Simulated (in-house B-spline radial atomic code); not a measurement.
**Ds⁶⁹⁺: parity violation, electron EDM and field shifts**

Aim: for Ds⁶⁹⁺, one electron outside the core [Kr] 4d3/2^4, the dipole amplitudes that the weak charge of the nucleus induces, the enhancement of an electron EDM and the field-shift constants, at three levels.

Program: an in-house B-spline radial atomic code, version 1. Level of theory: Dirac-Hartree-Fock, RPA and Brueckner orbitals, sums over states, B-spline basis. These are calculated values, not measurements, unless marked.

### Step 1. What is computed

| Property | Result |
| --- | --- |
| element | darmstadtium (Z = 110) |
| charge | +69 |
| closed core | [Kr] 4d3/2^4 |
| nucleus | mass number 282, rms radius 6.052 fm |
| note | closed in jj coupling only |

### Step 2. The run and its levels

Settings:

```ini
basis_form = 2
Z = 110
core_configuration = [Kr] 4d-4
rms_radius = 6.0522139476378785
mass_number = 282
speed_of_light = 137.035999084
box_radius = 1.0
lmax = 6
intervals = 52
virtual_cutoff = 24200.0
```

Launch:

```bash
python run_mb.py task.json out
```

The settings stand in task.json.

Main fields of the result record, rounded:

```text
status: converged
levels_used [hartree]:
  5s1/2: [-138.2334, -138.3107]
  6s1/2: [-89.32349, -89.35608]
  7s1/2: [-51.78066, -51.81079]
  5p1/2: [-134.3309, -134.4102]
  6p1/2: [-87.13653, -87.17043]
  7p1/2: [-50.29558, -50.32742]
  5p3/2: [-121.1171, -121.1743]
  6p3/2: [-79.12406, -79.15371]
  7p3/2: [-40.78368, -40.81528]
  5d3/2: [-115.4326, -115.4917]
  6d3/2: [-75.9193, -75.95116]
  7d3/2: [-39.08762, -39.12217]
  4d5/2: [-185.8956, -186.0279]
  5d5/2: [-112.7544, -112.8241]
  6d5/2: [-74.17353, -74.21194]
lowest_core_excitation [hartree]: 5.47104
```

Run time: 25 s. Hardware: 1 thread of Arm Neoverse V1, shared host; peak memory 0.22 GiB.

States that the finite box pushes up (7d3/2, 7p1/2, 7p3/2, 7s1/2) are left out of the tables; the next lower states can be squeezed a little too.

Valence levels (eV):

| state | DHF | Brueckner | shift |
| --- | --- | --- | --- |
| 5s1/2 | -3761.52 | -3763.62 | -2.10 |
| 6s1/2 | -2430.62 | -2431.50 | -0.887 |
| 5p1/2 | -3655.33 | -3657.49 | -2.16 |
| 6p1/2 | -2371.11 | -2372.03 | -0.922 |
| 5p3/2 | -3295.76 | -3297.32 | -1.56 |
| 6p3/2 | -2153.08 | -2153.88 | -0.807 |
| 5d3/2 | -3141.08 | -3142.69 | -1.61 |
| 6d3/2 | -2065.87 | -2066.74 | -0.867 |
| 4d5/2 | -5058.48 | -5062.08 | -3.60 |

### Step 3. Weak-charge mixing

From the result record:

```text
pnc:
  - ["6s1/2", "5s1/2", 0.13246, 0.12194, 0.12189]
  - ["5d3/2", "5s1/2", 1.1419, 1.0453, 1.0475]
  - ["6p1/2", "5p1/2", 0.12309, 0.11365, 0.11407]
  - ["5p3/2", "5p1/2", 1.2311, 1.1365, 1.1388]
  - ["7s1/2", "5s1/2", 0.14195, 0.1358, 0.13593]
```

Size of E1 per unit weak charge (10⁻¹¹ e bohr):

| pair of states | DHF | RPA | Brueckner + RPA |
| --- | --- | --- | --- |
| 6s1/2 – 5s1/2 | 0.1325 | 0.1219 | 0.1219 |
| 5d3/2 – 5s1/2 | 1.142 | 1.045 | 1.048 |
| 6p1/2 – 5p1/2 | 0.1231 | 0.1137 | 0.1141 |
| 5p3/2 – 5p1/2 | 1.231 | 1.137 | 1.139 |

### Step 4. T-violating constants

From the result record:

```text
edm:
  - ["5s1/2", 1698.8, 1548.7, 1552.1, -14.693, -13.401, -13.43]
  - ["6s1/2", 2595.3, 2539.5, 2543.3, -22.467, -21.99, -22.023]
  - ["5p1/2", -1751.4, -1605.3, -1608.6, 15.15, 13.892, 13.92]
  - ["6p1/2", -2636.4, -2583.5, -2587.4, 22.824, 22.372, 22.406]
```

Enhancement factor of the electron EDM:

| state | DHF | RPA | Brueckner + RPA |
| --- | --- | --- | --- |
| 5s1/2 | 1699 | 1549 | 1552 |
| 6s1/2 | 2595 | 2540 | 2543 |
| 5p1/2 | -1751 | -1605 | -1609 |
| 6p1/2 | -2636 | -2584 | -2587 |

### Step 5. Field shifts

In the record:

```text
field_shift [state, GHz/fm^2 (three levels)]:
  - ["5s1/2", 38179.0, 37481.0, 37556.0]
  - ["6s1/2", 21717.0, 21259.0, 21282.0]
  - ["5p1/2", 8804.9, 6984.8, 7001.2]
  - ["6p1/2", 5099.9, 4051.3, 4056.3]
  - ["5p3/2", 0.098106, -1198.8, -1201.4]
  - ["6p3/2", 0.064866, -766.82, -767.7]
  - ["5d3/2", 0.0020377, -1130.2, -1132.8]
  - ["6d3/2", 0.0014398, -739.1, -739.83]
  - ["4d5/2", 3.3241e-07, -2646.6, -2652.0]
  - ["5d5/2", 2.0299e-07, -1017.7, -1019.3]
```

Field-shift constants (GHz/fm²):

| state | DHF | RPA | Brueckner + RPA |
| --- | --- | --- | --- |
| 5s1/2 | 38179 | 37481 | 37556 |
| 6s1/2 | 21717 | 21259 | 21282 |
| 5p1/2 | 8805 | 6985 | 7001 |
| 6p1/2 | 5100 | 4051 | 4056 |
| 5p3/2 | 0.09811 | -1199 | -1201 |
| 6p3/2 | 0.06487 | -766.8 | -767.7 |
| 5d3/2 | 0.002038 | -1130 | -1133 |
| 6d3/2 | 0.001440 | -739.1 | -739.8 |

### Step 6. What came out

| quantity | value |
| --- | --- |
| E1 (6s1/2 – 5s1/2) per unit weak charge | 0.1219 × 10⁻¹¹ e bohr |
| EDM enhancement, 5s1/2 | 1552 |
| atomic EDM per C_SP and nucleon, 5s1/2 | -13.43 × 10⁻²⁰ e cm |
| field shift, 5s1/2 | 37556 GHz/fm² |

In words: For 6s1/2 – 5s1/2 core polarisation (RPA) moves the amplitude by -7.9 % and the Brueckner orbitals by a further -0.041 %. The EDM enhancement of 5s1/2 is 1552, so in that state the EDM exceeds the electron's own. It is not the lowest valence state computed (4d5/2). These effects come from s and p1/2 electrons at the nucleus and grow steeply with Z. 5p3/2 has no density at the nucleus, so its DHF field shift is near zero; the RPA value, -1199 GHz/fm², comes from the core's response and has the opposite sign to that of the s states. Breit, QED, the neutron skin and higher orders are left out.
